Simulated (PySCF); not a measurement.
# HC(Cl)(F)CF2OMe: NMR shifts, electronic excitations and K edges in gas and solvents

Aim: compute the NMR shifts, electronic excitations and K edges of HC(Cl)(F)CF2OMe (`COC(F)(F)[C@H](F)Cl`), and see what a dielectric continuum does where one was used.

Computed with PySCF 2.14.0, with density-fitted response routines of our own, on a single molecule, in the gas phase or a continuum. Atoms are numbered from 0 throughout.

## Step 1: Starting geometry

12 atoms, charge 0, multiplicity 1; geometry from: GFN2-xTB. The atoms were then displaced at random by about 0.01 Å, so the start is not that level's minimum.

Bonds of the start (Å): C0–O1 1.42, O1–C2 1.32, C2–F3 1.35, C2–F4 1.37, C2–C5 1.56, C5–F6 1.36, C5–Cl7 1.77, C0–H8 1.08, C0–H9 1.09, C0–H10 1.12, C5–H11 1.09.

## Step 2: Optimising the geometry at PBE0-D3(BJ)/def2-SVP

The job: settings as JSON, then the geometry in Å.

```
{"job": {"xc": "PBE0", "basis": "def2-SVP", "d3": "d3bj", "grid": 1, "shake": 0.01, "kind": "geom"}, "charge": 0, "multiplicity": 1}
C     -1.899480     0.079200     0.043080
O     -0.571720     0.538980     0.232970
C      0.360840    -0.280460    -0.229740
F      0.298170    -1.535790     0.268160
F      0.289450    -0.456020    -1.588620
C      1.763330     0.313890     0.102530
F      2.748860    -0.495220    -0.376590
Cl     1.947450     0.465130     1.853230
H     -2.101760    -0.818550     0.601450
H     -2.126760    -0.039000    -1.013510
H     -2.542430     0.901830     0.450410
H      1.873740     1.297730    -0.352410
```

Launch:

```console
OMP_NUM_THREADS=1 python probes_run.py task.json out
```

One launch serves the whole session: the jobs run in the order shown.

The log of the run:

```text
step   0  E = -950.51072641  max force = 0.035706
step   1  E = -950.51223883  max force = 0.016119
step   2  E = -950.51376602  max force = 0.003206
step   3  E = -950.51392388  max force = 0.001136
step   4  E = -950.51394874  max force = 0.000678
step   5  E = -950.51396388  max force = 0.000409
step   6  E = -950.51397273  max force = 0.000785
step   7  E = -950.51397673  max force = 0.000757
step   8  E = -950.51397889  max force = 0.000393
optimisation converged
```

It took 2.4 min on 1 thread of Intel Xeon at 2.50GHz, shared host; peak memory 0.53 GiB.

Step by step:

| step | energy from step 0 (eV) | largest force component (eV/Å) |
| --- | --- | --- |
| 0 | 0.0000 | 1.8361 |
| 1 | -0.0412 | 0.8289 |
| 2 | -0.0827 | 0.1649 |
| 3 | -0.0870 | 0.0584 |
| 4 | -0.0877 | 0.0349 |
| 5 | -0.0881 | 0.0210 |
| 6 | -0.0883 | 0.0404 |
| 7 | -0.0884 | 0.0389 |
| 8 | -0.0885 | 0.0202 |

Distances of close pairs at the start and the end, largest changes first:

| bond | before (Å) | after (Å) | change (Å) |
| --- | --- | --- | --- |
| C2–C5 | 1.559 | 1.532 | -0.027 |
| C0–H10 | 1.121 | 1.096 | -0.025 |
| C0–H8 | 1.076 | 1.100 | +0.023 |
| C5–F6 | 1.362 | 1.343 | -0.020 |
| C2–F4 | 1.372 | 1.356 | -0.016 |
| O1–C2 | 1.325 | 1.340 | +0.015 |
| C0–H9 | 1.087 | 1.101 | +0.013 |
| C5–H11 | 1.090 | 1.100 | +0.010 |

The final coordinates are the input of the step that follows.

| at the end point | value |
| --- | --- |
| point group (found at 0.08 Å tolerance) | C1 |
| rotational constants (GHz, main isotopes) | 2.529, 1.359, 1.068 |
| dipole moment (D) | 2.60 |

## Step 3: NMR shieldings: PBE0/pcSseg-1 in acetone

The job: settings as JSON, then the geometry in Å.

```
{"job": {"kind": "nmr", "xc": "PBE0", "basis": "pcSseg-1", "solvent": "acetone", "pop": true}, "charge": 0, "multiplicity": 1}
C     -1.835727     0.292970     0.431106
O     -0.448287     0.574912     0.346395
C      0.303851    -0.323790    -0.303554
F      0.164044    -1.565938     0.199592
F     -0.051803    -0.413513    -1.608678
C      1.768330     0.121235    -0.248462
F      2.503100    -0.703700    -1.011431
Cl     2.363878     0.112975     1.413876
H     -2.013592    -0.631590     0.999485
H     -2.280068     0.202309    -0.571622
H     -2.288706     1.140835     0.957093
H      1.841773     1.151019    -0.627538
```

Method: GIAO PBE0/pcSseg-1 NMR shielding, non-relativistic, IEF-PCM acetone.

The log of the run:

```text
coarse grid: 11712 points
cycle   1  E = -950.7271707978  dE =  1.262e+00  |g| = 9.866e-01  |ddm| = 2.972e+00
cycle   2  E = -950.5387015028  dE =  1.885e-01  |g| = 1.483e+00  |ddm| = 1.294e+00
cycle   3  E = -950.8926260049  dE = -3.539e-01  |g| = 5.499e-02  |ddm| = 7.985e-01
cycle   4  E = -950.8929369909  dE = -3.110e-04  |g| = 3.732e-02  |ddm| = 5.613e-02
cycle   5  E = -950.8931450636  dE = -2.081e-04  |g| = 9.315e-03  |ddm| = 2.494e-02
cycle   6  E = -950.8931581542  dE = -1.309e-05  |g| = 1.657e-03  |ddm| = 5.511e-03
cycle   7  E = -950.8931585697  dE = -4.155e-07  |g| = 6.023e-04  |ddm| = 1.384e-03
final grid: 112880 points
cycle   8  E = -950.9680921088  dE = -4.308e-05  |g| = 1.034e-02  |ddm| = 2.140e-02
cycle   9  E = -950.9680779153  dE =  1.419e-05  |g| = 1.388e-02  |ddm| = 1.272e-02
cycle  10  E = -950.9681103138  dE = -3.240e-05  |g| = 1.001e-03  |ddm| = 7.326e-03
cycle  11  E = -950.9681104717  dE = -1.579e-07  |g| = 2.740e-04  |ddm| = 8.279e-04
cycle  12  E = -950.9681104853  dE = -1.364e-08  |g| = 8.185e-05  |ddm| = 2.047e-04
cycle  13  E = -950.9681104862  dE = -8.563e-10  |g| = 2.539e-05  |ddm| = 5.344e-05
converged SCF energy = -950.9681104862

GIAO shielding tensors (ppm)
atom      isotropic    diamagn.    paramagn.     s11        s22        s33       span
  0 C      134.771     243.819    -109.048    106.108    112.297    185.908     79.800
  1 O      250.836     399.301    -148.465    187.431    255.952    309.125    121.694
  2 C       60.367     239.580    -179.213     43.584     66.803     70.714     27.130
  3 F      299.787     474.789    -175.003    197.593    329.421    372.346    174.754
  4 F      288.617     474.873    -186.256    176.331    312.233    377.287    200.956
  5 C       81.545     243.216    -161.672     47.196     83.425    114.013     66.817
  6 F      356.768     467.911    -111.143    299.017    337.659    433.629    134.612
  7 Cl     747.343    1145.358    -398.015    464.276    731.568   1046.185    581.908
  8 H       27.424      28.097      -0.672     22.578     25.704     33.992     11.414
  9 H       27.454      27.976      -0.523     22.670     25.603     34.089     11.418
 10 H       27.459      27.352       0.106     23.253     25.119     34.004     10.751
 11 H       25.165      26.911      -1.747     22.956     23.971     28.567      5.611
```

Run time: 53 s. Hardware: 1 thread of Intel Xeon at 2.50GHz, shared host; peak memory 0.85 GiB.

Shifts follow as δ = σ(reference) − σ, with reference shieldings (ppm) from runs at the same level and on the same kind of geometry: ¹H TMS 31.24, ¹³C TMS 185.4, ¹⁹F CFCl3 180.4, ¹⁷O H2O 342.8. The references are single molecules in the same continuum, so shifts against H2O, NH3, PH3, H3PO4 or CFCl3 are not on the usual liquid scales and can be off by tens of ppm. Atoms listed in one row are averaged.

| atoms | environment | σ (ppm) | δ (ppm) |
| --- | --- | --- | --- |
| C2 | fully substituted sp3 carbon bonded to 2 F and O | 60.4 | 125.1 |
| C5 | sp3 CH bonded to Cl and F | 81.5 | 103.9 |
| C0 | methyl carbon bonded to O | 134.8 | 50.7 |
| H11 | hydrogen on an sp3 CH bonded to Cl and F | 25.16 | 6.08 |
| H8, H9, H10 | hydrogen on a methyl carbon bonded to O | 27.45 | 3.80 |
| O1 | ether oxygen | 250.8 | 91.9 |
| F4 | fluorine of a CF2 group | 288.6 | -108.2 |
| F3 | fluorine of a CF2 group | 299.8 | -119.4 |
| F6 | fluorine on an sp3 carbon | 356.8 | -176.4 |
| Cl7 | chlorine bonded to C | 747 | – |

The run also stored atomic charges by several schemes (e):

| atoms | Mulliken | IAO | Hirshfeld | ESP fit |
| --- | --- | --- | --- | --- |
| C0 | -0.06 | -0.22 | -0.03 | -0.14 |
| O1 | -0.50 | -0.37 | -0.14 | -0.32 |
| C2 | 0.73 | 0.70 | 0.22 | 0.51 |
| F3 | -0.29 | -0.30 | -0.10 | -0.17 |
| F4 | -0.30 | -0.30 | -0.10 | -0.18 |
| C5 | 0.19 | 0.15 | 0.07 | -0.24 |
| F6 | -0.28 | -0.28 | -0.09 | -0.08 |
| Cl7 | -0.11 | -0.07 | -0.06 | -0.05 |

Mayer bond orders: C0–O1 0.85, O1–C2 1.09, C2–F3 0.96, C2–F4 0.94, C2–C5 0.91, C5–F6 0.95, C5–Cl7 1.03.

## Step 4: Shielding tensors: PBE0/pcSseg-1 in chloroform

The job, as its differences from that of step 3:

```diff
@@ -1,2 +1,2 @@
-{"job": {"kind": "nmr", "xc": "PBE0", "basis": "pcSseg-1", "solvent": "acetone", "pop": true}, "charge": 0, "multiplicity": 1}
+{"job": {"kind": "nmr", "xc": "PBE0", "basis": "pcSseg-1", "solvent": "chloroform", "pop": false}, "charge": 0, "multiplicity": 1}
 C     -1.835727     0.292970     0.431106
```

Method: GIAO PBE0/pcSseg-1 NMR shielding, non-relativistic, IEF-PCM chloroform.

The log of the run:

```text
coarse grid: 11712 points
cycle   1  E = -950.7247177142  dE =  1.264e+00  |g| = 9.888e-01  |ddm| = 2.973e+00
cycle   2  E = -950.5320037400  dE =  1.927e-01  |g| = 1.493e+00  |ddm| = 1.308e+00
cycle   3  E = -950.8909130763  dE = -3.589e-01  |g| = 5.681e-02  |ddm| = 8.103e-01
cycle   4  E = -950.8912381403  dE = -3.251e-04  |g| = 3.907e-02  |ddm| = 5.876e-02
cycle   5  E = -950.8914711877  dE = -2.330e-04  |g| = 9.511e-03  |ddm| = 2.615e-02
cycle   6  E = -950.8914849144  dE = -1.373e-05  |g| = 1.799e-03  |ddm| = 5.729e-03
cycle   7  E = -950.8914854097  dE = -4.953e-07  |g| = 6.388e-04  |ddm| = 1.447e-03
final grid: 112880 points
cycle   8  E = -950.9664240891  dE = -4.300e-05  |g| = 1.034e-02  |ddm| = 2.141e-02
cycle   9  E = -950.9664096751  dE =  1.441e-05  |g| = 1.393e-02  |ddm| = 1.276e-02
cycle  10  E = -950.9664423338  dE = -3.266e-05  |g| = 1.008e-03  |ddm| = 7.390e-03
cycle  11  E = -950.9664424951  dE = -1.613e-07  |g| = 2.782e-04  |ddm| = 8.454e-04
cycle  12  E = -950.9664425091  dE = -1.408e-08  |g| = 8.300e-05  |ddm| = 2.089e-04
cycle  13  E = -950.9664425100  dE = -8.802e-10  |g| = 2.597e-05  |ddm| = 5.412e-05
converged SCF energy = -950.9664425100

GIAO shielding tensors (ppm)
atom      isotropic    diamagn.    paramagn.     s11        s22        s33       span
  0 C      134.866     243.762    -108.897    106.437    112.510    185.650     79.213
  1 O      250.857     399.169    -148.313    187.719    255.868    308.983    121.264
  2 C       60.442     239.586    -179.143     43.840     66.585     70.903     27.063
  3 F      299.078     474.677    -175.599    196.848    328.661    371.726    174.877
  4 F      288.290     474.820    -186.530    176.093    311.773    377.004    200.910
  5 C       81.608     243.155    -161.547     47.044     83.649    114.129     67.085
  6 F      355.441     467.774    -112.334    298.283    336.463    431.577    133.295
  7 Cl     744.570    1145.320    -400.750    460.393    728.192   1045.125    584.732
  8 H       27.447      28.129      -0.682     22.602     25.743     33.997     11.395
  9 H       27.496      28.029      -0.533     22.711     25.660     34.117     11.406
 10 H       27.520      27.418       0.102     23.317     25.198     34.045     10.729
 11 H       25.271      27.070      -1.799     23.062     24.101     28.649      5.588
```

It took 44 s on 1 thread of Intel Xeon at 2.50GHz, shared host; peak memory 0.83 GiB.

In short: δ C2 124.7, C5 103.6, C0 50.3, O1 90.1, H11 5.98, H8 3.76 ppm (means over like atoms).

## Step 5: Nuclear shieldings: PBE0/pcSseg-1 in dichloromethane

The job, as its differences from that of step 4:

```diff
@@ -1,2 +1,2 @@
-{"job": {"kind": "nmr", "xc": "PBE0", "basis": "pcSseg-1", "solvent": "chloroform", "pop": false}, "charge": 0, "multiplicity": 1}
+{"job": {"kind": "nmr", "xc": "PBE0", "basis": "pcSseg-1", "solvent": "dichloromethane", "pop": false}, "charge": 0, "multiplicity": 1}
 C     -1.835727     0.292970     0.431106
```

Method: GIAO PBE0/pcSseg-1 NMR shielding, non-relativistic, IEF-PCM dichloromethane.

The log of the run:

```text
coarse grid: 11712 points
cycle   1  E = -950.7261725499  dE =  1.263e+00  |g| = 9.875e-01  |ddm| = 2.973e+00
cycle   2  E = -950.5359636197  dE =  1.902e-01  |g| = 1.487e+00  |ddm| = 1.300e+00
cycle   3  E = -950.8919243168  dE = -3.560e-01  |g| = 5.569e-02  |ddm| = 8.033e-01
cycle   4  E = -950.8922406461  dE = -3.163e-04  |g| = 3.801e-02  |ddm| = 5.715e-02
cycle   5  E = -950.8924583772  dE = -2.177e-04  |g| = 9.394e-03  |ddm| = 2.541e-02
cycle   6  E = -950.8924717253  dE = -1.335e-05  |g| = 1.711e-03  |ddm| = 5.595e-03
cycle   7  E = -950.8924721700  dE = -4.447e-07  |g| = 6.178e-04  |ddm| = 1.406e-03
final grid: 112880 points
cycle   8  E = -950.9674078081  dE = -4.305e-05  |g| = 1.034e-02  |ddm| = 2.141e-02
cycle   9  E = -950.9673935210  dE =  1.429e-05  |g| = 1.390e-02  |ddm| = 1.274e-02
cycle  10  E = -950.9674260319  dE = -3.251e-05  |g| = 1.004e-03  |ddm| = 7.352e-03
cycle  11  E = -950.9674261912  dE = -1.592e-07  |g| = 2.756e-04  |ddm| = 8.347e-04
cycle  12  E = -950.9674262050  dE = -1.381e-08  |g| = 8.229e-05  |ddm| = 2.063e-04
cycle  13  E = -950.9674262059  dE = -8.615e-10  |g| = 2.562e-05  |ddm| = 5.369e-05
converged SCF energy = -950.9674262059

GIAO shielding tensors (ppm)
atom      isotropic    diamagn.    paramagn.     s11        s22        s33       span
  0 C      134.809     243.795    -108.987    106.240    112.383    185.803     79.562
  1 O      250.841     399.248    -148.407    187.542    255.919    309.060    121.518
  2 C       60.398     239.582    -179.185     43.686     66.717     70.790     27.104
  3 F      299.491     474.743    -175.251    197.279    329.105    372.090    174.810
  4 F      288.489     474.852    -186.363    176.244    312.050    377.174    200.930
  5 C       81.573     243.192    -161.620     47.132     83.520    114.066     66.933
  6 F      356.226     467.855    -111.629    298.723    337.171    432.785    134.061
  7 Cl     746.190    1145.342    -399.153    462.652    730.171   1045.746    583.094
  8 H       27.433      28.109      -0.676     22.587     25.719     33.994     11.407
  9 H       27.471      27.998      -0.527     22.687     25.626     34.101     11.414
 10 H       27.483      27.379       0.105     23.279     25.151     34.020     10.742
 11 H       25.209      26.978      -1.769     23.000     24.025     28.601      5.601
```

Wall time 42 s (1 thread of Intel Xeon at 2.50GHz, shared host); peak memory 0.83 GiB.

This run: δ C2 124.9, C5 103.7, C0 50.5, O1 91.2, H11 6.03, H8 3.78 ppm (means over like atoms).

## Step 6: Nuclear shieldings: WP04/pcSseg-1 in chloroform

The job, as its differences from that of step 5:

```diff
@@ -1,2 +1,2 @@
-{"job": {"kind": "nmr", "xc": "PBE0", "basis": "pcSseg-1", "solvent": "dichloromethane", "pop": false}, "charge": 0, "multiplicity": 1}
+{"job": {"kind": "nmr", "xc": "WP04", "basis": "pcSseg-1", "solvent": "chloroform", "pop": false}, "charge": 0, "multiplicity": 1}
 C     -1.835727     0.292970     0.431106
```

With the program's defaults for keys left out, this is: GIAO WP04/pcSseg-1 NMR shielding, non-relativistic, IEF-PCM chloroform.

The log of the run:

```text
coarse grid: 11712 points
cycle   1  E = -964.6700849834  dE =  1.227e+00  |g| = 1.486e+00  |ddm| = 3.031e+00
cycle   2  E = -964.0789472039  dE =  5.911e-01  |g| = 2.442e+00  |ddm| = 1.957e+00
cycle   3  E = -964.9905384179  dE = -9.116e-01  |g| = 1.720e-01  |ddm| = 1.323e+00
cycle   4  E = -964.9957236984  dE = -5.185e-03  |g| = 7.152e-02  |ddm| = 1.724e-01
cycle   5  E = -964.9965571951  dE = -8.335e-04  |g| = 2.812e-02  |ddm| = 5.481e-02
cycle   6  E = -964.9966825769  dE = -1.254e-04  |g| = 4.610e-03  |ddm| = 1.717e-02
cycle   7  E = -964.9966854326  dE = -2.856e-06  |g| = 1.639e-03  |ddm| = 3.334e-03
final grid: 112880 points
cycle   8  E = -965.0957683941  dE = -5.820e-05  |g| = 1.054e-02  |ddm| = 2.495e-02
cycle   9  E = -965.0957425404  dE =  2.585e-05  |g| = 1.624e-02  |ddm| = 1.356e-02
cycle  10  E = -965.0957878311  dE = -4.529e-05  |g| = 1.087e-03  |ddm| = 8.424e-03
cycle  11  E = -965.0957880547  dE = -2.236e-07  |g| = 2.975e-04  |ddm| = 8.470e-04
cycle  12  E = -965.0957880711  dE = -1.649e-08  |g| = 7.304e-05  |ddm| = 2.025e-04
cycle  13  E = -965.0957880717  dE = -6.050e-10  |g| = 3.206e-05  |ddm| = 4.982e-05
cycle  14  E = -965.0957880719  dE = -1.612e-10  |g| = 5.276e-06  |ddm| = 1.871e-05
converged SCF energy = -965.0957880719

GIAO shielding tensors (ppm)
atom      isotropic    diamagn.    paramagn.     s11        s22        s33       span
  0 C      119.240     243.893    -124.653     91.088     96.166    170.465     79.377
  1 O      230.922     401.908    -170.986    170.051    231.853    290.862    120.811
  2 C       43.742     241.700    -197.958     25.745     51.323     54.158     28.413
  3 F      291.621     478.052    -186.431    186.665    315.578    372.619    185.954
  4 F      281.465     478.141    -196.676    168.245    301.290    374.860    206.615
  5 C       64.843     244.935    -180.093     27.528     69.497     97.504     69.976
  6 F      345.044     470.962    -125.918    284.887    336.120    414.125    129.238
  7 Cl     686.250    1149.388    -463.138    375.982    633.085   1049.683    673.701
  8 H       27.758      28.665      -0.907     23.321     26.098     33.853     10.532
  9 H       27.801      28.529      -0.728     23.409     26.026     33.968     10.558
 10 H       27.926      27.676       0.250     24.058     25.666     34.052      9.994
 11 H       25.530      27.500      -1.970     23.549     24.366     28.676      5.127
```

Run time: 38 s. Hardware: 1 thread of Intel Xeon at 2.50GHz, shared host; peak memory 0.83 GiB.

Key values: δ C2 129.4, C5 108.3, C0 53.9, O1 94.0, H11 6.02, H8 3.72 ppm (means over like atoms).

## Step 7: NMR shieldings: wB97X-D/pcSseg-1 in chloroform

The job, as its differences from that of step 6:

```diff
@@ -1,2 +1,2 @@
-{"job": {"kind": "nmr", "xc": "WP04", "basis": "pcSseg-1", "solvent": "chloroform", "pop": false}, "charge": 0, "multiplicity": 1}
+{"job": {"kind": "nmr", "xc": "wB97X-D", "basis": "pcSseg-1", "solvent": "chloroform", "pop": false}, "charge": 0, "multiplicity": 1}
 C     -1.835727     0.292970     0.431106
```

With the program's defaults for keys left out, this is: GIAO wB97X-D/pcSseg-1 NMR shielding, non-relativistic, IEF-PCM chloroform.

The log of the run:

```text
coarse grid: 11712 points
cycle   1  E = -951.1568524437  dE =  1.418e+00  |g| = 1.121e+00  |ddm| = 2.922e+00
cycle   2  E = -951.1112625844  dE =  4.559e-02  |g| = 1.328e+00  |ddm| = 1.263e+00
cycle   3  E = -951.3858261055  dE = -2.746e-01  |g| = 6.225e-02  |ddm| = 6.466e-01
cycle   4  E = -951.3863885809  dE = -5.625e-04  |g| = 3.549e-02  |ddm| = 5.992e-02
cycle   5  E = -951.3865824347  dE = -1.939e-04  |g| = 9.902e-03  |ddm| = 2.808e-02
cycle   6  E = -951.3865994480  dE = -1.701e-05  |g| = 2.455e-03  |ddm| = 8.247e-03
cycle   7  E = -951.3866009343  dE = -1.486e-06  |g| = 6.982e-04  |ddm| = 3.169e-03
final grid: 112880 points
cycle   8  E = -951.4662801334  dE = -2.178e-04  |g| = 8.751e-03  |ddm| = 3.694e-02
cycle   9  E = -951.4662831192  dE = -2.986e-06  |g| = 8.368e-03  |ddm| = 1.024e-02
cycle  10  E = -951.4662922121  dE = -9.093e-06  |g| = 1.010e-03  |ddm| = 4.101e-03
cycle  11  E = -951.4662923982  dE = -1.861e-07  |g| = 4.023e-04  |ddm| = 1.084e-03
cycle  12  E = -951.4662924297  dE = -3.149e-08  |g| = 8.242e-05  |ddm| = 3.543e-04
cycle  13  E = -951.4662924312  dE = -1.533e-09  |g| = 3.932e-05  |ddm| = 1.053e-04
cycle  14  E = -951.4662924315  dE = -3.181e-10  |g| = 8.135e-06  |ddm| = 4.038e-05
converged SCF energy = -951.4662924315

GIAO shielding tensors (ppm)
atom      isotropic    diamagn.    paramagn.     s11        s22        s33       span
  0 C      134.304     243.651    -109.348    106.317    112.032    184.562     78.244
  1 O      252.820     400.112    -147.292    189.036    257.634    311.789    122.753
  2 C       60.492     239.752    -179.260     43.995     66.616     70.864     26.870
  3 F      300.899     475.150    -174.251    198.743    330.487    373.469    174.726
  4 F      290.676     475.283    -184.607    178.670    314.203    379.156    200.485
  5 C       81.909     243.336    -161.427     47.955     83.191    114.581     66.626
  6 F      359.222     468.201    -108.978    302.385    341.283    433.998    131.613
  7 Cl     743.018    1145.603    -402.585    454.556    723.757   1050.741    596.185
  8 H       27.561      28.316      -0.754     22.733     25.876     34.075     11.343
  9 H       27.606      28.212      -0.606     22.835     25.792     34.190     11.354
 10 H       27.630      27.503       0.127     23.418     25.319     34.152     10.734
 11 H       25.427      27.204      -1.776     23.242     24.256     28.784      5.543
```

Wall time 50 s (1 thread of Intel Xeon at 2.50GHz, shared host); peak memory 0.86 GiB.

This run: δ C2 124.8, C5 103.4, C0 51.0, O1 86.8, H11 5.93, H8 3.76 ppm (means over like atoms).

(Continued in part 2 of 2.)
